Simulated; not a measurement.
RaF2:

```
Ra F
1.0
     0.00000    3.18400    3.18400
     3.18400    0.00000    3.18400
     3.18400    3.18400    0.00000
Ra F
1 2
Cartesian
  0.0000 0.0000 0.0000
  4.7760 4.7760 4.7760
  1.5920 1.5920 1.5920
```

Base run:

* Program: an electronic-structure code
* Functional: PBEsol
* Potentials or basis: built-in PAW earlier set
* Cutoff: 540 eV
* Density cutoff: 2700 eV
* k mesh: 5 × 5 × 5
* Occupations: fermi-dirac, width 0.05 eV
* Spin: spin-orbit coupling, no magnetisation

Its results: band gap on the k mesh 5.74 eV, indirect (least direct gap 6.00 eV); pressure -1.1 GPa.

Task: The run is repeated on the same cell with these changes: spin from spin-orbit coupling, no magnetisation to no spin polarisation; potential files from those of the base run to others of the same set. What comes out?

Result: Band gap on the k mesh 5.96 eV, indirect (least direct gap 6.11 eV); pressure -1.0 GPa.

Spin-orbit coupling splits the band edges, which narrows the gap.

Caveats: the PAW data sets come from PBE, with cores solved anew for the run's functional, which leaves a small shift of forces and pressure; spin-orbit coupling is left out, which moves the levels of the heavy elements (some runs).

Not every run made on this cell is shown here.

Wall times with 3 atoms in the input: PBEsol band structure, 5.2 s; PBEsol band structure with spin-orbit coupling, 53 s. They ran on 2 threads of Arm Neoverse V1. Each time covers all that its run computed. The hosts were shared with other jobs. The program was a development build.
